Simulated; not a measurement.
# Sr2NCl: the cost of one run

Method: DFT LDA, scalar-relativistic, plane waves, PAW.

**1. The starting structure**

It takes space group R-3m (No. 166, trigonal). The conventional cell has a = 3.889 Å, b = 3.889 Å, c = 20.898 Å, α = 90.00°, β = 90.00°, γ = 120.00°. Around Sr (site symmetry 3m) lie 3 N at 2.61 Å and 3 Cl at 3.10 Å. N (site symmetry -3m) is surrounded by 6 Sr at 2.61 Å. Cl (site symmetry -3m) has 6 Sr at 3.10 Å in its first shell of neighbours.

As a file:

```cif
data_structure
_symmetry_space_group_name_H-M 'P 1'
_symmetry_Int_Tables_number 1
_cell_length_a 7.3188
_cell_length_b 7.3188
_cell_length_c 7.3188
_cell_angle_alpha 30.812
_cell_angle_beta 30.812
_cell_angle_gamma 30.812
_cell_volume 91.22
loop_
_atom_site_label
_atom_site_type_symbol
_atom_site_fract_x
_atom_site_fract_y
_atom_site_fract_z
_atom_site_occupancy
Sr1 Sr 0.23080 0.23080 0.23080 1
Sr2 Sr 0.76920 0.76920 0.76920 1
N1 N 0.50000 0.50000 0.50000 1
Cl1 Cl 0.00000 0.00000 0.00000 1
```

The cell is taken as given, not relaxed at this level.

**2. Next: shifting one sublattice**

Every N atom is moved by x along the Cartesian unit vector (1.000, 0.000, 0.000); the cell and all other atoms stay fixed. Forces below are components along that vector, summed over the moved atoms.

**3. Point x = -0.300 Å**

Input file input.yaml:

```yaml
crystal:
  lattice:
    - [1.9442986176, 1.1225413302, 6.9659]
    - [-1.9442986176, 1.1225413302, 6.9659]
    - [0.0, -2.2450826605, 6.9659]
  atoms:
    - { symbol: Sr, position: [0.2308, 0.2308, 0.2308] }
    - { symbol: Sr, position: [0.7692, 0.7692, 0.7692] }
    - { symbol: "N", position: [0.422851357, 0.577148643, 0.5] }
    - { symbol: Cl, position: [0.0, 0.0, 0.0] }
basis:
  ecutwfc: 420
kpoints:
  mp_grid: { grid: [12, 12, 12] }
hamiltonian:
  xc: lda
scf:
  occupations: { method: gaussian, width: 0.05 }
output:
  forces: true
  stress: true
  eigenvalues: true
```

Started as:

```console
$ dft run input.yaml --threads 1 --pin off --max-ram 2560MiB --backend cpu --events-out ev --progress --plain --runs-dir out
```

Q: Estimate wall time and peak memory on 1 thread of Arm Neoverse V1, shared host.

About 88 s, with a peak of 0.96 GiB.
